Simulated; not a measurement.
# Ba4Si: from a guess to a relaxed structure, part 2 of 3

The task: take a trial cell of Ba4Si to zero force and stress.

DFT PBE, scalar-relativistic, plane waves, PAW. The steps go on from the part before.

## 4. Full relaxation

The end of the coarse run is made exact in the group found at a tolerance of 0.06 Å and reduced to its primitive cell.

The input, input.yaml:

```yaml
crystal:
  lattice:
    - [-3.9523481048, 3.9523481048, 3.9523481048]
    - [3.9523481048, -3.9523481048, 3.9523481048]
    - [3.9523481048, 3.9523481048, -3.9523481048]
  atoms:
    - { symbol: Ba, position: [0.4905608526, 0.4905608526, 0.4905608526] }
    - { symbol: Ba, position: [0.5094391474, 0.0, 0.0] }
    - { symbol: Ba, position: [0.0, 0.0, 0.5094391474] }
    - { symbol: Ba, position: [0.0, 0.5094391474, 0.0] }
    - { symbol: Si, position: [0.0, 0.0, 0.0] }
basis:
  ecutwfc: 420
kpoints:
  mp_grid: { grid: [8, 8, 8] }
hamiltonian:
  xc: pbe
scf:
  occupations: { method: gaussian, width: 0.1 }
output:
  forces: true
  stress: true
  eigenvalues: true
  write_density: true
  write_potential: true
  elf: true
  volumetric_format: npy
relax:
  adjacent_minimum: "off"
  f_tol: 0.01
  max_steps: 80
  cell: { stress_tol: 0.05 }
```

Started as:

```sh
> dft run input.yaml --threads 1 --pin off --max-ram 2048MiB --backend cpu --events-out ev --progress --plain --runs-dir out
```

Log:

```text
Warning: RAYON_NUM_THREADS=1 ignored (pool sized by the plan → 1); use --threads N
Engine: dft, x86_64-unknown-linux-gnu
Pseudopotentials: kind: paw
Pseudopotential: Ba, paw, valence charge 10, recommended cutoff 420 eV (normal), Ba.paw
Pseudopotential: Si, paw, valence charge 4, recommended cutoff 420 eV (normal), Si.paw
Functional definition: PBE
  parameter kappa = 0.804
  parameter beta = 0.06672455060314922
  exchange = pbe_x(kappa = kappa, mu = beta*pi^2/3)
  correlation = pbe_c(beta = beta)
Crystal: 5 atoms, lattice volume = 246.959 Å³
Basis set: ecut = 420 eV, 4897 PW (Γ), exchange–correlation on 96×96×96 points (8 copies of the dense FFT grid, shifted against one another)
Bands: 27, of which v1, the nominal top of the filled ones, is band 22 counted from 1 (21 counted from 0)
Symmetry: 24 space group operations
Space group: I-43m (ITA 217), of the structure as read, at distance tolerance 6.3e-5 Å
k-points: 29 of 512 (time reversal used)
Non-local potential: Ba, projectors of the file, l = 0: 3, l = 1: 2, l = 2: 2, l = 3: 2
Non-local potential: Si, projectors of the file, l = 0: 2, l = 1: 2, l = 2: 2
PAW form: soft (Blöchl's): semilocal exchange-correlation on the pseudo side does not see the compensation charge
PAW one-centre angular grid: Ba, 194 points (default); XC on 64 Gauss nodes
PAW one-centre angular grid: Si, 110 points (default); XC on 64 Gauss nodes
Initial density: superposition of atomic densities (neutral atoms: chi_scale 0, normalization atom), corrected by the library's trained network
Initial wavefunctions: pseudopotential atomic-orbital guess
Functional: x = pbe(κ = 0.804, μ = 0.2195149727645171), c = pbe(β = 0.06672455060314922)
SCF iter   1: F=—  HF=-24434.109900 eV  |F-HF|=—  |Δ(HF+E_count)|=         —  Δρ=1.28e-3  dr2=7.24e-3  ethr=1.77e-3  ⟨swp⟩=10.3  Hψ=4650  notcnv=0
preconditioner: auto → Kerker (q_TF=auto, 2.047 Å⁻¹)  [metal: Δε(μ)=0.034 eV  Ē_g=2.548 eV  σ=0.100 eV  W_gap=0.18  n_scr=42 (ndim 8)  ℏωp=8.2 eV  f_vac=0.000  D(μ)=5.64/eV (n_scr^D=42)]
SCF iter   2: F=—  HF=-24434.108953 eV  |F-HF|=—  |Δ(HF+E_count)|=   9.47e-4  Δρ=7.99e-4  dr2=3.57e-3  ethr=1.64e-5  ⟨swp⟩=2.5  Hψ=1625  notcnv=0
SCF iter   3: F=—  HF=-24434.108682 eV  |F-HF|=—  |Δ(HF+E_count)|=   2.70e-4  Δρ=2.77e-4  dr2=5.48e-4  ethr=8.10e-6  ⟨swp⟩=2.2  Hψ=1312  notcnv=0
SCF iter   4: F=—  HF=-24434.108578 eV  |F-HF|=—  |Δ(HF+E_count)|=   1.05e-4  Δρ=8.49e-5  dr2=3.15e-5  ethr=1.25e-6  ⟨swp⟩=2.0  Hψ=979  notcnv=0
SCF iter   5: F=—  HF=-24434.108504 eV  |F-HF|=—  |Δ(HF+E_count)|=   7.32e-5  Δρ=2.09e-5  dr2=1.65e-6  ethr=7.16e-8  ⟨swp⟩=2.7  Hψ=1287  notcnv=0
SCF iter   6: F=—  HF=-24434.108505 eV  |F-HF|=—  |Δ(HF+E_count)|=   7.39e-7  Δρ=4.63e-6  dr2=1.15e-7  ethr=3.76e-9  ⟨swp⟩=2.3  Hψ=1233  notcnv=0
SCF iter   7: F=-24434.108505 eV  HF=-24434.108505 eV  |F-HF|=2.77e-9  |Δ(HF+E_count)|=   3.67e-8  Δρ=1.43e-6  dr2=1.13e-8  ethr=2.27e-10  ⟨swp⟩=12.1  Hψ=6350  notcnv=0
SCF 1 converged in 7 iterations: F = -24434.108505 eV  dr2 = 1.13e-8
relax step   1: F+E_penalty+E_count = -24434.10850519 eV  Δ(F+E_penalty+E_count) = +0.000e0 eV  max|allowed force component| = 6.939e-3 eV/Å  Δτ_max = 0.0000 Å  P = +0.157 GPa  Ω = 246.959 Å³  (7 SCF iters, dr2 threshold 1.00e-7 eV, accepted)
Crystal: 5 atoms, lattice volume = 248.304 Å³
Initial density: handed on by an earlier stage of this run
Initial wavefunctions: those handed on with the density
iter 1 solved again at ethr=4.60e-7 eV; its pass at ethr=3.10e-3 eV (dr2=2.02e-4 eV) is discarded
SCF iter   1: F=—  HF=-24434.109661 eV  |F-HF|=—  |Δ(HF+E_count)|=         —  Δρ=1.50e-4  dr2=2.07e-4  ethr=4.60e-7  ⟨swp⟩=3.0  Hψ=4746  notcnv=0
preconditioner: auto → Kerker (q_TF=auto, 2.045 Å⁻¹)  [metal: Δε(μ)=0.006 eV  Ē_g=2.539 eV  σ=0.100 eV  W_gap=0.04  n_scr=42 (ndim 8)  ℏωp=8.2 eV  f_vac=0.000  D(μ)=5.64/eV (n_scr^D=42)]
SCF iter   2: F=—  HF=-24434.109634 eV  |F-HF|=—  |Δ(HF+E_count)|=   2.67e-5  Δρ=6.74e-5  dr2=3.09e-5  ethr=4.60e-7  ⟨swp⟩=1.9  Hψ=844  notcnv=0
SCF iter   3: F=—  HF=-24434.109554 eV  |F-HF|=—  |Δ(HF+E_count)|=   8.04e-5  Δρ=2.16e-5  dr2=2.33e-6  ethr=7.02e-8  ⟨swp⟩=2.0  Hψ=893  notcnv=0
SCF iter   4: F=—  HF=-24434.109554 eV  |F-HF|=—  |Δ(HF+E_count)|=   1.50e-7  Δρ=4.29e-6  dr2=1.05e-7  ethr=5.29e-9  ⟨swp⟩=3.0  Hψ=1490  notcnv=0
SCF iter   5: F=-24434.109554 eV  HF=-24434.109554 eV  |F-HF|=1.86e-9  |Δ(HF+E_count)|=   1.47e-8  Δρ=1.01e-6  dr2=6.33e-9  ethr=1.39e-10  ⟨swp⟩=10.7  Hψ=5934  notcnv=0
SCF 2 converged in 5 iterations: F = -24434.109554 eV  dr2 = 6.33e-9
relax step   2: F+E_penalty+E_count = -24434.10955357 eV  Δ(F+E_penalty+E_count) = -1.048e-3 eV  max|allowed force component| = 5.493e-3 eV/Å  Δτ_max = 0.0030 Å  P = +0.069 GPa  Ω = 248.304 Å³  energy of the carried Pulay correction = -2.507e-5 eV  (5 SCF iters, dr2 threshold 6.14e-8 eV, accepted)
Crystal: 5 atoms, lattice volume = 249.422 Å³
iter 1 solved again at ethr=6.40e-7 eV; its pass at ethr=3.10e-3 eV (dr2=2.82e-4 eV) is discarded
SCF iter   1: F=—  HF=-24434.110128 eV  |F-HF|=—  |Δ(HF+E_count)|=         —  Δρ=2.11e-4  dr2=2.58e-4  ethr=6.40e-7  ⟨swp⟩=3.0  Hψ=4907  notcnv=0
preconditioner: auto → Kerker (q_TF=auto, 2.043 Å⁻¹)  [metal: Δε(μ)=0.009 eV  Ē_g=2.534 eV  σ=0.100 eV  W_gap=0.05  n_scr=42 (ndim 8)  ℏωp=8.1 eV  f_vac=0.000  D(μ)=5.63/eV (n_scr^D=42)]
SCF iter   2: F=—  HF=-24434.110092 eV  |F-HF|=—  |Δ(HF+E_count)|=   3.59e-5  Δρ=9.88e-5  dr2=4.07e-5  ethr=5.86e-7  ⟨swp⟩=1.9  Hψ=832  notcnv=0
SCF iter   3: F=—  HF=-24434.110079 eV  |F-HF|=—  |Δ(HF+E_count)|=   1.33e-5  Δρ=2.47e-5  dr2=2.46e-6  ethr=9.24e-8  ⟨swp⟩=3.0  Hψ=1366  notcnv=0
SCF iter   4: F=—  HF=-24434.110008 eV  |F-HF|=—  |Δ(HF+E_count)|=   7.07e-5  Δρ=5.30e-6  dr2=1.94e-7  ethr=5.60e-9  ⟨swp⟩=2.0  Hψ=1400  notcnv=0
SCF iter   5: F=-24434.110008 eV  HF=-24434.110008 eV  |F-HF|=1.85e-9  |Δ(HF+E_count)|=   2.39e-8  Δρ=1.30e-6  dr2=8.75e-9  ethr=2.67e-11  ⟨swp⟩=7.9  Hψ=6191  notcnv=0
SCF 3 converged in 5 iterations: F = -24434.110008 eV  dr2 = 8.75e-9
relax step   3: F+E_penalty+E_count = -24434.11000813 eV  Δ(F+E_penalty+E_count) = -4.546e-4 eV  max|allowed force component| = 3.852e-3 eV/Å  Δτ_max = 0.0082 Å  P = -0.007 GPa  Ω = 249.422 Å³  energy of the carried Pulay correction = -4.583e-5 eV  (5 SCF iters, dr2 threshold 1.18e-8 eV, accepted)
Crystal: 5 atoms, lattice volume = 249.512 Å³
iter 1 solved again at ethr=3.94e-7 eV; its pass at ethr=3.10e-3 eV (dr2=1.74e-4 eV) is discarded
SCF iter   1: F=—  HF=-24434.110355 eV  |F-HF|=—  |Δ(HF+E_count)|=         —  Δρ=2.26e-4  dr2=1.19e-4  ethr=3.94e-7  ⟨swp⟩=3.1  Hψ=4582  notcnv=0
preconditioner: auto → Kerker (q_TF=auto, 2.043 Å⁻¹)  [metal: Δε(μ)=0.010 eV  Ē_g=2.535 eV  σ=0.100 eV  W_gap=0.06  n_scr=42 (ndim 8)  ℏωp=8.1 eV  f_vac=0.000  D(μ)=5.62/eV (n_scr^D=42)]
SCF iter   2: F=—  HF=-24434.110335 eV  |F-HF|=—  |Δ(HF+E_count)|=   1.99e-5  Δρ=1.17e-4  dr2=2.79e-5  ethr=2.69e-7  ⟨swp⟩=1.2  Hψ=896  notcnv=0
SCF iter   3: F=—  HF=-24434.110324 eV  |F-HF|=—  |Δ(HF+E_count)|=   1.07e-5  Δρ=1.39e-5  dr2=6.63e-7  ethr=6.34e-8  ⟨swp⟩=2.2  Hψ=1330  notcnv=0
SCF iter   4: F=—  HF=-24434.110254 eV  |F-HF|=—  |Δ(HF+E_count)|=   6.99e-5  Δρ=5.33e-6  dr2=1.12e-7  ethr=1.51e-9  ⟨swp⟩=2.3  Hψ=1370  notcnv=0
SCF iter   5: F=—  HF=-24434.110254 eV  |F-HF|=—  |Δ(HF+E_count)|=   2.93e-8  Δρ=8.78e-7  dr2=6.17e-9  ethr=2.54e-10  ⟨swp⟩=3.0  Hψ=1404  notcnv=0
SCF iter   6: F=—  HF=-24434.110254 eV  |F-HF|=—  |Δ(HF+E_count)|=  1.82e-11  Δρ=2.95e-7  dr2=5.07e-10  ethr=1.40e-11  ⟨swp⟩=2.2  Hψ=942  notcnv=0
SCF iter   7: F=-24434.110254 eV  HF=-24434.110254 eV  |F-HF|=0.00e0  |Δ(HF+E_count)|=  2.18e-11  Δρ=7.14e-8  dr2=2.22e-11  ethr=1.00e-12  ⟨swp⟩=7.8  Hψ=4541  notcnv=0
SCF 4 converged in 7 iterations: F = -24434.110254 eV  dr2 = 2.22e-11
relax step   4: F+E_penalty+E_count = -24434.11025441 eV  Δ(F+E_penalty+E_count) = -2.463e-4 eV  max|allowed force component| = 2.853e-3 eV/Å  Δτ_max = 0.0110 Å  P = -0.020 GPa  Ω = 249.512 Å³  energy of the carried Pulay correction = -4.748e-5 eV  (7 SCF iters, accepted)
Crystal: 5 atoms, lattice volume = 249.058 Å³
iter 1 solved again at ethr=2.25e-6 eV; its pass at ethr=3.10e-3 eV (dr2=9.89e-4 eV) is discarded
SCF iter   1: F=—  HF=-24434.110963 eV  |F-HF|=—  |Δ(HF+E_count)|=         —  Δρ=7.07e-4  dr2=9.13e-4  ethr=2.25e-6  ⟨swp⟩=3.5  Hψ=5059  notcnv=0
preconditioner: auto → Kerker (q_TF=auto, 2.044 Å⁻¹)  [metal: Δε(μ)=0.010 eV  Ē_g=2.536 eV  σ=0.100 eV  W_gap=0.06  n_scr=42 (ndim 8)  ℏωp=8.2 eV  f_vac=0.000  D(μ)=5.57/eV (n_scr^D=42)]
SCF iter   2: F=—  HF=-24434.110803 eV  |F-HF|=—  |Δ(HF+E_count)|=   1.60e-4  Δρ=3.66e-4  dr2=2.33e-4  ethr=2.07e-6  ⟨swp⟩=2.0  Hψ=1147  notcnv=0
SCF iter   3: F=—  HF=-24434.110780 eV  |F-HF|=—  |Δ(HF+E_count)|=   2.33e-5  Δρ=3.78e-5  dr2=4.06e-6  ethr=5.30e-7  ⟨swp⟩=2.2  Hψ=1395  notcnv=0
SCF iter   4: F=—  HF=-24434.110703 eV  |F-HF|=—  |Δ(HF+E_count)|=   7.71e-5  Δρ=7.88e-6  dr2=1.61e-7  ethr=9.23e-9  ⟨swp⟩=2.3  Hψ=1425  notcnv=0
SCF iter   5: F=—  HF=-24434.110703 eV  |F-HF|=—  |Δ(HF+E_count)|=   1.22e-7  Δρ=1.73e-6  dr2=1.61e-8  ethr=3.65e-10  ⟨swp⟩=2.7  Hψ=1404  notcnv=0
SCF iter   6: F=—  HF=-24434.110703 eV  |F-HF|=—  |Δ(HF+E_count)|=   5.04e-9  Δρ=5.03e-7  dr2=1.15e-9  ethr=3.65e-11  ⟨swp⟩=2.0  Hψ=1024  notcnv=0
SCF iter   7: F=—  HF=-24434.110703 eV  |F-HF|=—  |Δ(HF+E_count)|=  3.78e-10  Δρ=1.28e-7  dr2=1.22e-10  ethr=2.61e-12  ⟨swp⟩=2.7  Hψ=1438  notcnv=0
SCF iter   8: F=-24434.110703 eV  HF=-24434.110703 eV  |F-HF|=3.64e-12  |Δ(HF+E_count)|=  1.09e-11  Δρ=3.78e-8  dr2=8.47e-12  ethr=1.00e-12  ⟨swp⟩=6.9  Hψ=4065  notcnv=0
SCF 5 converged in 8 iterations: F = -24434.110703 eV  dr2 = 8.47e-12
relax step   5: F+E_penalty+E_count = -24434.11070289 eV  Δ(F+E_penalty+E_count) = -4.485e-4 eV  max|allowed force component| = 4.931e-4 eV/Å  Δτ_max = 0.0350 Å  P = -0.004 GPa  Ω = 249.058 Å³  energy of the carried Pulay correction = -3.907e-5 eV  (8 SCF iters, accepted)
Initial wavefunctions: pseudopotential atomic-orbital guess (no wavefunctions were taken with the density)
iter 1 solved again at ethr=1.48e-7 eV; its pass at ethr=3.10e-3 eV (dr2=6.51e-5 eV) is discarded
SCF iter   1: F=—  HF=-24434.110819 eV  |F-HF|=—  |Δ(HF+E_count)|=         —  Δρ=2.23e-6  dr2=1.50e-9  ethr=1.48e-7  ⟨swp⟩=4.3  Hψ=7261  notcnv=0
eigensolver tolerance schedule: the retry pair's looser diagonalisation over-reported the residual by 43447.42 of it (diagonalisation noise at an unbounded share of the residual, at the tolerance the schedule requests for it); recorded, not acted on — ethr = c·dr2/N_el stays at c = 1.0e-1
preconditioner: auto → Kerker (q_TF=auto, 2.044 Å⁻¹)  [metal: Δε(μ)=0.011 eV  Ē_g=2.537 eV  σ=0.100 eV  W_gap=0.06  n_scr=42 (ndim 8)  ℏωp=8.2 eV  f_vac=0.000  D(μ)=5.58/eV (n_scr^D=42)]
SCF iter   2: F=—  HF=-24434.110741 eV  |F-HF|=—  |Δ(HF+E_count)|=   7.76e-5  Δρ=1.19e-6  dr2=9.18e-10  ethr=3.40e-12  ⟨swp⟩=4.4  Hψ=2243  notcnv=0
SCF iter   3: F=—  HF=-24434.110741 eV  |F-HF|=—  |Δ(HF+E_count)|=   7.56e-9  Δρ=5.50e-7  dr2=8.49e-11  ethr=2.09e-12  ⟨swp⟩=2.0  Hψ=938  notcnv=0
SCF iter   4: F=-24434.110741 eV  HF=-24434.110741 eV  |F-HF|=3.27e-11  |Δ(HF+E_count)|=   2.04e-9  Δρ=5.83e-8  dr2=3.15e-11  ethr=1.00e-12  ⟨swp⟩=7.4  Hψ=4218  notcnv=0
SCF 6 converged in 4 iterations: F = -24434.110741 eV  dr2 = 3.15e-11
relax step   6: F+E_penalty+E_count = -24434.11074100 eV  Δ(F+E_penalty+E_count) = -3.811e-5 eV  max|allowed force component| = 4.931e-4 eV/Å  Δτ_max = 0.0000 Å  P = -0.004 GPa  Ω = 249.058 Å³  stress off target by 3.70e-3 GPa  SCF on the basis re-selected at this cell (its energy is not comparable with the rows above)  (4 SCF iters)
basis re-selected at this cell: Δ(F+E_penalty+E_count) = -3.811e-5 eV, ΔP = +0.000 GPa vs the last step (what re-selecting the basis moved, of the pressure what is left beyond the Pulay correction that the steps carried, after the strain that the cell walked since its last selection, with what the two solves' SCF thresholds leave and, on support functions, any second-order correction that the steps lacked; it is no measure of the basis error at this ecutwfc). This SCF's stress stands 3.70e-3 GPa from its target on what of the cell is left free (relax.cell.stress_tol is 5.00e-2 GPa) and its largest allowed force component is 4.93e-4 eV/Å (relax.f_tol is 1.00e-2 eV/Å): within both
SCF converged after 4 iterations
Free energy (F): -24434.110741 eV
Harris-Foulkes:  -24434.110741 eV  (|F-HF|=3.27e-11)
Internal energy: -24434.082827 eV  (E = F + TS)
E sigma→0 (E₀):  -24434.096784 eV
Entropy (-TS):   -0.027914 eV (-5.583 meV/atom)
Fermi energy:    6.389331 eV
--- Per-component energies (eV) ---
  E_band       = -304.245931
  E_kinetic    = 708.137373
  E_local      = -1514.937032  (includes V_loc(G=0)·N_el)
  E_nonlocal   = 254.142871
  E_hartree    = 488.796081
  E_xc         = -723.409510
  E_vxc        = -583.991272  (∫ρ·V_xc dr)
  E_paw        = -21415.780115  (= ΣΔE_a)
  E_vpaw       = -145.190059  (= ΣTr[D̂ρ^β])
  E_aug_tail   = -0.000000  (compensation charges beyond the density's cutoff)
  E_ewald      = -2231.032496
  E_smearing   = -0.027914  (= −TS)
  E_closure    = -0.000000  (closes the sum)
  Σ components = -24434.110741   (vs F -24434.110741, Δ=0.00e0)
--- Forces (eV/Å), atoms counted from 1 ---
  atom   1  Ba     0.00049312     0.00049312     0.00049312
  atom   2  Ba     0.00049312    -0.00049312    -0.00049312
  atom   3  Ba    -0.00049312    -0.00049312     0.00049312
  atom   4  Ba    -0.00049312     0.00049312    -0.00049312
  atom   5  Si     0.00000000    -0.00000000     0.00000000
  max |Σ_I F_I| component: 8.76e-19 eV/Å
--- Stress (GPa, compression-positive) ---
       -0.003705       0.000000       0.000000
       -0.000000      -0.003705       0.000000
       -0.000000       0.000000      -0.003705
  P = ⅓ Tr σ = -0.0037 GPa (-0.037 kbar)
--- Band table (eV; the first three rows and the last of 29) ---
  k-point 0: bands = ["-22.3859", "-22.2713", "-22.2713", "-22.2713", "-7.9046", "-7.9046", "-7.9046", "-7.8270", "-7.8270", "-7.8270", "-7.2493", "-7.2493", "-7.2493", "-7.1810", "-7.1810", "-7.0024", "-0.3224", "4.3953", "5.4982", "5.4982", "6.4794", "6.4794", "6.4794", "6.5941", "6.5941", "7.1937", "7.1937"]
  k-point 1: bands = ["-22.3815", "-22.2756", "-22.2714", "-22.2714", "-7.8971", "-7.8958", "-7.8779", "-7.8198", "-7.8155", "-7.7993", "-7.2805", "-7.2739", "-7.2435", "-7.2093", "-7.1944", "-7.0233", "-0.2582", "4.4876", "5.5390", "5.5666", "6.1385", "6.2000", "6.4199", "6.6640", "6.7877", "7.2614", "7.2996"]
  k-point 2: bands = ["-22.3691", "-22.2880", "-22.2717", "-22.2716", "-7.8854", "-7.8832", "-7.8015", "-7.7866", "-7.7702", "-7.7204", "-7.3646", "-7.3426", "-7.2897", "-7.2416", "-7.2266", "-7.0738", "-0.0945", "4.6984", "5.4740", "5.6265", "5.7968", "5.9718", "6.4808", "6.8115", "7.1381", "7.2269", "7.4162"]
  k-point 28: bands = ["-22.3276", "-22.3276", "-22.3276", "-22.2167", "-8.0081", "-8.0081", "-7.9482", "-7.7683", "-7.7683", "-7.7683", "-7.2426", "-7.2426", "-7.2426", "-7.1209", "-7.1209", "-7.1209", "0.6228", "4.4351", "4.4351", "4.4351", "6.1735", "6.1735", "6.1735", "7.1770", "7.1770", "7.2729", "7.2729"]
--- Relaxed structure (5 steps of the walk, 5 accepted, 1 SCFs on fresh bases) ---
  F+E_penalty+E_count = -24434.11074100 eV   max|allowed force component| = 4.931e-4 eV/Å   (the final SCF, on the basis selected at the relaxed cell)
  cell:  # Å, volume = 249.0577 Å³
    - [-3.9635102266738182, 3.9635102266738182, 3.9635102266738182]
    - [3.9635102266738182, -3.9635102266738182, 3.9635102266738182]
    - [3.9635102266738182, 3.9635102266738182, -3.9635102266738182]
  atoms:
    - { symbol: Ba, position: [0.4989202442540679, 0.4989202442540679, 0.4989202442540679] }
    - { symbol: Ba, position: [0.5010797557459321, 0.0, 0.0] }
    - { symbol: Ba, position: [0.0, 0.0, 0.5010797557459321] }
    - { symbol: Ba, position: [0.0, 0.5010797557459321, 0.0] }
    - { symbol: Si, position: [-7.132280795405693e-20, 1.4264561590811372e-19, 1.920229444916915e-19] }
```

Wall time 96 s (1 thread of Intel Xeon Platinum 8488C (Sapphire Rapids), shared host); peak memory 0.56 GiB.

Step by step:

```csv
step,energy from step 1 (eV/cell),largest force component (eV/Å),pressure (GPa),volume (Å³)
1,0.0000,0.0069,0.16,246.96
2,-0.0010,0.0055,0.07,248.30
3,-0.0015,0.0039,-0.01,249.42
4,-0.0017,0.0029,-0.02,249.51
5,-0.0022,0.0005,0.00,249.06
6,-0.0022,0.0005,0.00,249.06
```

Step 1 is the start. Step 6 repeats the geometry before it on a plane-wave basis chosen anew for that cell, so its energy need not be comparable with the rows above.

Lengths and angles in the start's conventional setting:

|  | before | after | change |
| --- | --- | --- | --- |
| a (Å) | 7.905 | 7.927 | +0.3 % |
| b (Å) | 7.905 | 7.927 | +0.3 % |
| c (Å) | 7.905 | 7.927 | +0.3 % |
| volume (Å³/atom) | 49.39 | 49.81 | +0.8 % |
| shortest distance (Å) | 3.358 | 3.425 | +2.0 % |
| space group (0.01 Å) | I-43m | I-43m | same |

Forces and stress were held to the start's 24 operations: a distortion of lower symmetry was not tested.

Axes a, b and c in the maps are those of this run's conventional cell (a, b, c = 7.927, 7.927, 7.927 Å).

Density in a lattice plane of the grid's cell (edges 7.93 and 7.93 Å, at 0.249 of the third edge), which holds Ba.

Ten even steps from '0' (0.03 e/Å³) to '9' (1.33 e/Å³):
```
000000000000000000000000
000012221000000012221000
000148985100000158985100
001499699410001499699410
001595159510001595159510
001499699410001499699410
000158985100000148985100
000012221000000012221000
000000000000000000000000
000000000000000000000000
000000000000000000000000
000012221000000012221000
000158984100000158985100
001499699410001499699410
001595159510001595159510
001499699410001499699410
000158985100000158984100
000012221000000012221000
000000000000000000000000
000000000000000000000000
```
Columns run along the first of these edges and rows up along the second, over one cell in 24 and 20 even steps from the bottom left corner. Atoms in the plane (fractional): Ba at (0.25, 0.25), Ba at (0.75, 0.25), Ba at (0.25, 0.75), Ba at (0.75, 0.75).

ELF in the same plane.

Ten even steps from ' ' (0.02) to '@' (0.87):
```
++==::..            ..--==--..            ..::==
--::....--**####==::....::....::==####**==....::
..  ..++@@@@@@@@@@**::      ::**@@@@@@@@@@**..  
    --@@@@**::++@@@@==      ==@@@@++..++@@@@--  
    ==@@%%..  ..%%@@++      ==@@%%..  ..%%@@++  
    ==@@@@++::++@@@@--      --@@@@**::++@@@@==  
    ::**@@@@@@@@@@**..      ..++@@@@@@@@@@**::  
::....::==####**==....::--::....--**####==::....
==--..              ::==++==::..            ..--
**++--..          ..==++**++==..          ..--++
==--..            ..::==++==::              ..--
::....::==####**--....::--::....==**####==::....
    ::**@@@@@@@@@@++..      ..**@@@@@@@@@@**::  
    ==@@@@++::**@@@@--      --@@@@++..++@@@@==  
    ++@@%%..  ..%%@@==      ++@@%%..  ..%%@@==  
    --@@@@++::++@@@@==      ==@@@@++::**@@@@--  
..  ..**@@@@@@@@@@**::      ::**@@@@@@@@@@++..  
--::....==**####==::....::....::==####**--....::
++==::..            ..--==--..            ..::==
**++==::          ..--++**++--..          ::==++
```
Columns run along the first of these edges and rows up along the second, over one cell in 24 and 20 even steps from the bottom left corner. Atoms in the plane (fractional): Ba at (0.25, 0.25), Ba at (0.75, 0.25), Ba at (0.25, 0.75), Ba at (0.75, 0.75).

Both are smooth fields of the valence electrons: close to the nuclei they are not physical.

Maxima of ELF outside the ion cores: 0.82 in the shell around Si, 1.0 Å from Si; 0.63 between the atoms, 3.4 Å from Ba.

(Part 2 of 3 ends here.)
